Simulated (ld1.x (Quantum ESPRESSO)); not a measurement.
# Ac: related potentials compared

One potential is built and tested. Then a few of its settings are changed, to learn what that costs or gains.

Program: ld1.x (Quantum ESPRESSO) 7.5. Reference atom: Wu–Cohen, scalar-relativistic, spherical and spin-unpolarised. All values are calculated.

2 further runs of the same task are left out: 1 that didn't finish, 1 set aside as unsound or not needed.

## Step 1: Starting point

The settings as typed:

| Property | Result |
| --- | --- |
| element | actinium (Ac, Z = 89) |
| type | norm-conserving Troullier–Martins (Kleinman–Bylander form) |
| frozen core | [Rn] |
| valence charge | 3 |
| reference configuration | 6d1 7s2 7p0 |
| partial waves | 7s (bound): rc 2.85 bohr; 7p (bound, empty): rc 4.00 bohr; 5f channel at 0.06 Ry: rc 3.45 bohr; 6d (bound): rc 4.20 bohr |
| local potential | the d channel |
| core correction | a·sin(br)/r model core inside 2.70 bohr |

The nodes and maxima of the atom's own shells, from an earlier all-electron run, set the scale for the radii.

All-electron outer shells of the reference configuration (Wu–Cohen, scalar-relativistic, ld1.x):

| shell | level (eV) | outermost node (bohr) | outermost maximum (bohr) |
| --- | --- | --- | --- |
| 6s | -40.62 | 0.83 | 1.45 |
| 6p | -20.12 | 0.95 | 1.75 |
| 7s | -3.98 | 1.90 | 3.76 |
| 6d | -2.27 | 1.17 | 2.65 |
| 7p | -1.14 | 2.40 | 5.14 |

## Step 2: Generation of the first potential

Ac.in reads:

```
 &input
   title='Ac', zed=89., rel=1, dft='WC', iswitch=3,
   config='[Rn] 5f-2 6d1 7s2 7p0',
   nld=4, rlderiv=4.55, eminld=-2.0, emaxld=5.0, deld=0.02
 /
 &inputp
   pseudotype=2, tm=.true., lloc=2,
   nlcc=.true., rcore=2.70,
   file_pseudopw='Ac.UPF', file_wfcaegen='ae.wfc', file_wfcncgen='nc.wfc', file_beta='beta', file_chi='chi'
 /
4
7S  1  0   2.00   0.00  2.85  2.85  0.0
7P  2  1   0.00   0.00  4.00  4.00  0.0
5F  4  3  -2.00   0.06  3.45  3.45  0.0
6D  3  2   1.00   0.00  4.20  4.20  0.0
 &test
   configts(1)='6d1 7s2 7p0'
 /
```

On the command line:

```sh
ld1.x < Ac.in > Ac.out
```

The output, Ac.out (without the banner and most projector matrices):

```text
     Program LD1 v.7.5
     --------------------------- All-electron run ----------------------------

     Ac
     scalar relativistic calculation

     atomic number is 89.00
     dft =WC   lsd =0 sic =0 latt =0  beta=0.20 tr2=1.0E-14
     Exchange-correlation= WC
                           (   1   4  11   4   0   0   0)
     mesh =1289 r(mesh) = 100.62127 a.u. xmin = -7.00 dx = 0.01250
     1 Ry =  13.60569312 eV, c = 137.03599908

     n l     nl                  e(Ry)          e(Ha)          e(eV)
     1 0     1S 1( 2.00)     -7872.9021     -3936.4510   -107116.2898
     2 0     2S 1( 2.00)     -1453.3633      -726.6816    -19774.0145
     2 1     2P 1( 6.00)     -1219.9756      -609.9878    -16598.6136
     3 0     3S 1( 2.00)      -362.4091      -181.2046     -4930.8276
     3 1     3P 1( 6.00)      -297.0829      -148.5414     -4042.0186
     4 0     4S 1( 2.00)       -90.0341       -45.0170     -1224.9762
     4 1     4P 1( 6.00)       -68.6772       -34.3386      -934.4014
     3 2     3D 1(10.00)      -237.6293      -118.8146     -3233.1107
     5 0     5S 1( 2.00)       -19.3126        -9.6563      -262.7613
     5 1     5P 1( 6.00)       -12.8675        -6.4337      -175.0706
     4 2     4D 1(10.00)       -46.2430       -23.1215      -629.1679
     6 0     6S 1( 2.00)        -2.9854        -1.4927       -40.6178
     5 2     5D 1(10.00)        -5.8852        -2.9426       -80.0728
     4 3     4F 1(14.00)       -22.1062       -11.0531      -300.7702
     6 1     6P 1( 6.00)        -1.4785        -0.7392       -20.1155
     6 2     6D 1( 1.00)        -0.1667        -0.0833        -2.2676
     7 0     7S 1( 2.00)        -0.2925        -0.1462        -3.9795
     7 1     7P 1( 0.00)        -0.0841        -0.0420        -1.1442

     final scf error:  4.8E-15 reached in  31 iterations

     Etot =  -51404.660589 Ry,  -25702.330295 Ha, -699396.037072 eV

     Ekin =   59728.975668 Ry,   29864.487834 Ha,  812654.113491 eV
     Encl = -129518.820500 Ry,  -64759.410250 Ha,-1762193.325375 eV
     Eh   =   19271.680755 Ry,    9635.840378 Ha,  262204.574317 eV
     Exc  =    -886.496513 Ry,    -443.248256 Ha,  -12061.399505 eV

     normalization and overlap integrals

     s(1S/1S) =  1.000000  <r> =   0.0143  <r2> =    0.0003  r(max) =   0.0086
     s(2S/2S) =  1.000000  <r> =   0.0602  <r2> =    0.0043  r(max) =   0.0510
     s(2P/2P) =  1.000000  <r> =   0.0556  <r2> =    0.0038  r(max) =   0.0428
     s(3S/3S) =  1.000000  <r> =   0.1552  <r2> =    0.0276  r(max) =   0.1439
     s(3P/3P) =  1.000000  <r> =   0.1588  <r2> =    0.0293  r(max) =   0.1457
     s(4S/4S) =  1.000000  <r> =   0.3377  <r2> =    0.1286  r(max) =   0.3203
     s(4P/4P) =  1.000000  <r> =   0.3625  <r2> =    0.1492  r(max) =   0.3409
     s(3D/3D) =  1.000000  <r> =   0.1442  <r2> =    0.0243  r(max) =   0.1193
     s(5S/5S) =  1.000000  <r> =   0.7138  <r2> =    0.5694  r(max) =   0.6696
     s(5P/5P) =  1.000000  <r> =   0.8046  <r2> =    0.7266  r(max) =   0.7493
     s(4D/4D) =  1.000000  <r> =   0.3774  <r2> =    0.1639  r(max) =   0.3452
     s(6S/6S) =  1.000000  <r> =   1.5984  <r2> =    2.8544  r(max) =   1.4533
     s(5D/5D) =  1.000000  <r> =   0.9609  <r2> =    1.0500  r(max) =   0.8597
     s(4F/4F) =  1.000000  <r> =   0.3788  <r2> =    0.1688  r(max) =   0.3009
     s(6P/6P) =  1.000000  <r> =   1.9762  <r2> =    4.3995  r(max) =   1.7531
     s(6D/6D) =  1.000000  <r> =   3.5386  <r2> =   14.9128  r(max) =   2.6482
     s(7S/7S) =  1.000000  <r> =   4.3024  <r2> =   20.8543  r(max) =   3.7579
     s(7P/7P) =  1.000000  <r> =   6.2624  <r2> =   45.0149  r(max) =   5.1365

     ------------------------ End of All-electron run ------------------------

     --------------------- Generating NC pseudopotential ---------------------

      Generating local pot.: lloc=2, matching radius rcloc =   4.2000

      Computing core charge for nlcc:

       r > 2.72 : true rho core
       r < 2.72 : rho core = a sin(br)/r    a=   1.45  b=   0.99

      Integrated core pseudo-charge :   5.04

      Wfc   7S  rcut= 2.819  Using Troullier-Martins method

      Wfc   7P  rcut= 4.000  Using Troullier-Martins method

      Wfc   5F  rcut= 3.443  Using Troullier-Martins method

     ------------------- End of pseudopotential generation -------------------

     [... the all-electron block is printed once more ...]


     Computing logarithmic derivative in   4.56142
     Computing logarithmic derivative in   4.56142
     Computing the partial wave expansion
     R is outside the sphere for l=    0 j= 0.00
     R is outside the sphere for l=    1 j= 0.00
       no projector for channel:   2
     R is outside the sphere for l=    3 j= 0.00

     ---------------------- Testing the pseudopotential ----------------------

     Ac
     scalar relativistic calculation

     atomic number is 89.00   valence charge is  3.00
     dft =WC   lsd =0 sic =0 latt =0  beta=0.20 tr2=1.0E-14
     mesh =1289 r(mesh) = 100.62127 xmin = -7.00 dx = 0.01250

     n l     nl             e AE (Ry)        e PS (Ry)    De AE-PS (Ry)
     3 2     6D   1( 1.00)       -0.16667       -0.16667        0.00000
     1 0     7S   1( 2.00)       -0.29249       -0.29249       -0.00000
     2 1     7P   1( 0.00)       -0.08410       -0.08410       -0.00000

     eps = 7.3E-15  iter = 10

     Etot =  -51404.660589 Ry,  -25702.330295 Ha, -699396.037072 eV
     Etotps =    -5.714551 Ry,      -2.857275 Ha,     -77.750427 eV

     Ekin =       1.431567 Ry,       0.715784 Ha,      19.477462 eV
     Encl =      -5.246729 Ry,      -2.623364 Ha,     -71.385381 eV
     Ehrt =       2.000301 Ry,       1.000151 Ha,      27.215485 eV
     Ecxc =      -4.353469 Ry,      -2.176735 Ha,     -59.231966 eV
     (Ecc =      -3.140445 Ry,      -1.570223 Ha,     -42.727932 eV)
     Epseu=       0.453779 Ry,       0.226889 Ha,       6.173973 eV

     ---------------------- End of pseudopotential test ----------------------
```

Wall time 2.3 s (1 thread, shared host). (Generation and the later configuration tests together.)

All-electron and pseudo partial waves u(r) = r·R(r), from the program's wave files:

```csv
r (bohr),7p AE,7p PS
0.210,-0.0414,0.0030
0.420,0.0095,0.0118
0.630,0.1208,0.0252
0.840,0.0529,0.0418
1.050,-0.0690,0.0596
1.260,-0.1601,0.0771
1.470,-0.1992,0.0932
1.680,-0.1927,0.1074
1.890,-0.1542,0.1203
2.100,-0.0964,0.1330
2.310,-0.0295,0.1470
2.520,0.0397,0.1639
2.730,0.1069,0.1854
2.940,0.1694,0.2125
3.150,0.2260,0.2452
3.360,0.2759,0.2821
3.570,0.3191,0.3203
3.780,0.3556,0.3557
3.990,0.3858,0.3858
4.200,0.4098,0.4098
4.410,0.4282,0.4282
4.620,0.4413,0.4413
4.830,0.4495,0.4495
5.040,0.4533,0.4533
5.250,0.4532,0.4532
5.460,0.4497,0.4497
```

## Step 3: Transferability test

Ac.test.in reads:

```
 &input
   title='Ac', zed=89., rel=1, dft='WC', iswitch=2,
   config='[Rn] 5f-2 6d1 7s2 7p0'
 /
 &test
   file_pseudo='Ac.UPF', nconf=8,
   configts(1)='6d1 7s2 7p0',
   configts(2)='6d1 7s1 7p0',
   configts(3)='6d1 7s0 7p0',
   configts(4)='6d1 7s1.5 7p0',
   configts(5)='6d0 7s2 7p1',
   configts(6)='6d1 7s0 7p1',
   configts(7)='6d0 7s2 7p0',
   configts(8)='6d2 7s0 7p0'
 /
```

On the command line:

```sh
ld1.x < Ac.test.in > Ac.test.out
```

Ac.test.out, the pseudopotential blocks, each with the warnings that came before it:

```text
     ---------------------- Testing the pseudopotential ----------------------

     Ac
     scalar relativistic calculation

     atomic number is 89.00   valence charge is  3.00
     dft =WC   lsd =0 sic =0 latt =0  beta=0.20 tr2=1.0E-14
     mesh =1289 r(mesh) = 100.62127 xmin = -7.00 dx = 0.01250

     n l     nl             e AE (Ry)        e PS (Ry)    De AE-PS (Ry)
     3 2     6D   1( 1.00)       -0.16667       -0.16667        0.00000
     1 0     7S   1( 2.00)       -0.29249       -0.29249       -0.00000
     2 1     7P   1( 0.00)       -0.08410       -0.08410       -0.00000

     eps = 1.4E-15  iter =  9

     Etot =  -51404.660589 Ry,  -25702.330295 Ha, -699396.037072 eV
     Etotps =    -5.714551 Ry,      -2.857276 Ha,     -77.750432 eV

     Ekin =       1.431567 Ry,       0.715783 Ha,      19.477458 eV
     Encl =      -5.246729 Ry,      -2.623365 Ha,     -71.385385 eV
     Ehrt =       2.000301 Ry,       1.000151 Ha,      27.215486 eV
     Ecxc =      -4.353469 Ry,      -2.176735 Ha,     -59.231967 eV
     (Ecc =      -3.140445 Ry,      -1.570223 Ha,     -42.727932 eV)
     Epseu=       0.453779 Ry,       0.226889 Ha,       6.173976 eV

     ---------------------- End of pseudopotential test ----------------------

     ---------------------- Testing the pseudopotential ----------------------

     Ac
     [...]
     n l     nl             e AE (Ry)        e PS (Ry)    De AE-PS (Ry)
     3 2     6D   1( 1.00)       -0.54898       -0.55828        0.00930  !
     1 0     7S   1( 1.00)       -0.63848       -0.64269        0.00421
     2 1     7P   1( 0.00)       -0.37241       -0.39590        0.02349  !

     eps = 5.3E-16  iter =  9

     Etot =  -51404.197880 Ry,  -25702.098940 Ha, -699389.741593 eV
     Etotps =    -5.249262 Ry,      -2.624631 Ha,     -71.419842 eV
     dEtot_ae =       0.462709 Ry
     dEtot_ps =       0.465290 Ry,   Delta E=      -0.002581 Ry

     [...]
     ---------------------- End of pseudopotential test ----------------------

     Warning: n=2, l=1 expected 0 nodes, found 1
     ---------------------- Testing the pseudopotential ----------------------

     Ac
     [...]
     n l     nl             e AE (Ry)        e PS (Ry)    De AE-PS (Ry)
     3 2     6D   1( 1.00)       -0.97855       -0.99373        0.01518  !
     1 0     7S   1( 0.00)       -1.01354       -1.01691        0.00337
     2 1     7P   1( 0.00)       -0.69668       -0.86626        0.16958  !

     eps = 4.7E-16  iter =  7

     Etot =  -51403.375694 Ry,  -25701.687847 Ha, -699378.555176 eV
     Etotps =    -4.422321 Ry,      -2.211161 Ha,     -60.168747 eV
     dEtot_ae =       1.284896 Ry
     dEtot_ps =       1.292230 Ry,   Delta E=      -0.007334 Ry

     [...]
     ---------------------- End of pseudopotential test ----------------------

     ---------------------- Testing the pseudopotential ----------------------

     Ac
     [...]
     n l     nl             e AE (Ry)        e PS (Ry)    De AE-PS (Ry)
     3 2     6D   1( 1.00)       -0.35098       -0.35624        0.00526  !
     1 0     7S   1( 1.50)       -0.46151       -0.46413        0.00261
     2 1     7P   1( 0.00)       -0.22357       -0.22646        0.00289

     eps = 7.8E-15  iter = 11

     Etot =  -51404.472566 Ry,  -25702.236283 Ha, -699393.478883 eV
     Etotps =    -5.525752 Ry,      -2.762876 Ha,     -75.181687 eV
     dEtot_ae =       0.188023 Ry
     dEtot_ps =       0.188799 Ry,   Delta E=      -0.000776 Ry

     [...]
     ---------------------- End of pseudopotential test ----------------------

     ---------------------- Testing the pseudopotential ----------------------

     Ac
     [...]
     n l     nl             e AE (Ry)        e PS (Ry)    De AE-PS (Ry)
     3 2     6D   1( 0.00)       -0.27499       -0.26233       -0.01266  !
     1 0     7S   1( 2.00)       -0.37477       -0.36209       -0.01268  !
     2 1     7P   1( 1.00)       -0.14153       -0.13607       -0.00546  !

     eps = 5.0E-15  iter = 13

     Etot =  -51404.552822 Ry,  -25702.276411 Ha, -699394.570826 eV
     Etotps =    -5.604965 Ry,      -2.802482 Ha,     -76.259429 eV
     dEtot_ae =       0.107767 Ry
     dEtot_ps =       0.109587 Ry,   Delta E=      -0.001820 Ry

     [...]
     ---------------------- End of pseudopotential test ----------------------

     ---------------------- Testing the pseudopotential ----------------------

     Ac
     [...]
     n l     nl             e AE (Ry)        e PS (Ry)    De AE-PS (Ry)
     3 2     6D   1( 1.00)       -0.61419       -0.56609       -0.04810  !
     1 0     7S   1( 0.00)       -0.68908       -0.65271       -0.03637  !
     2 1     7P   1( 1.00)       -0.42534       -0.40742       -0.01792  !

     eps = 7.0E-15  iter = 14

     Etot =  -51403.932050 Ry,  -25701.966025 Ha, -699386.124781 eV
     Etotps =    -5.000420 Ry,      -2.500210 Ha,     -68.034181 eV
     dEtot_ae =       0.728540 Ry
     dEtot_ps =       0.714131 Ry,   Delta E=       0.014409 Ry

     [...]
     ---------------------- End of pseudopotential test ----------------------

     ---------------------- Testing the pseudopotential ----------------------

     Ac
     [...]
     n l     nl             e AE (Ry)        e PS (Ry)    De AE-PS (Ry)
     3 2     6D   1( 0.00)       -0.60734       -0.63572        0.02838  !
     1 0     7S   1( 2.00)       -0.68546       -0.69616        0.01070  !
     2 1     7P   1( 0.00)       -0.40576       -0.50953        0.10377  !

     eps = 4.6E-15  iter = 12

     Etot =  -51404.281655 Ry,  -25702.140827 Ha, -699390.881401 eV
     Etotps =    -5.322445 Ry,      -2.661223 Ha,     -72.415558 eV
     dEtot_ae =       0.378935 Ry
     dEtot_ps =       0.392106 Ry,   Delta E=      -0.013171 Ry

     [...]
     ---------------------- End of pseudopotential test ----------------------

     ---------------------- Testing the pseudopotential ----------------------

     Ac
     [...]
     n l     nl             e AE (Ry)        e PS (Ry)    De AE-PS (Ry)
     3 2     6D   1( 2.00)       -0.49171       -0.49130       -0.00041
     1 0     7S   1( 0.00)       -0.59076       -0.59158        0.00082
     2 1     7P   1( 0.00)       -0.33966       -0.34433        0.00467

     eps = 2.5E-15  iter =  9

     Etot =  -51404.103850 Ry,  -25702.051925 Ha, -699388.462249 eV
     Etotps =    -5.156369 Ry,      -2.578185 Ha,     -70.155974 eV
     dEtot_ae =       0.556739 Ry
     dEtot_ps =       0.558182 Ry,   Delta E=      -0.001443 Ry

     [...]
     ---------------------- End of pseudopotential test ----------------------
```

Energies count from the reference configuration 6d1 7s2 7p0; the error is all-electron less pseudo. A star marks tests that logged a warning.

```tsv
valence configuration	charge	ΔE all-electron (eV)	error AE − PS (meV)
6d1 7s1 7p0	+1	6.295	-35
6d1 7s0 7p0 *	+2	17.482	-100
6d1 7s1.5 7p0	+0.5	2.558	-11
6d0 7s2 7p1	0	1.466	-25
6d1 7s0 7p1	+1	9.912	+196
6d0 7s2 7p0	+1	5.156	-179
6d2 7s0 7p0	+1	7.575	-20
```

(Continued in part 2 of 2.)
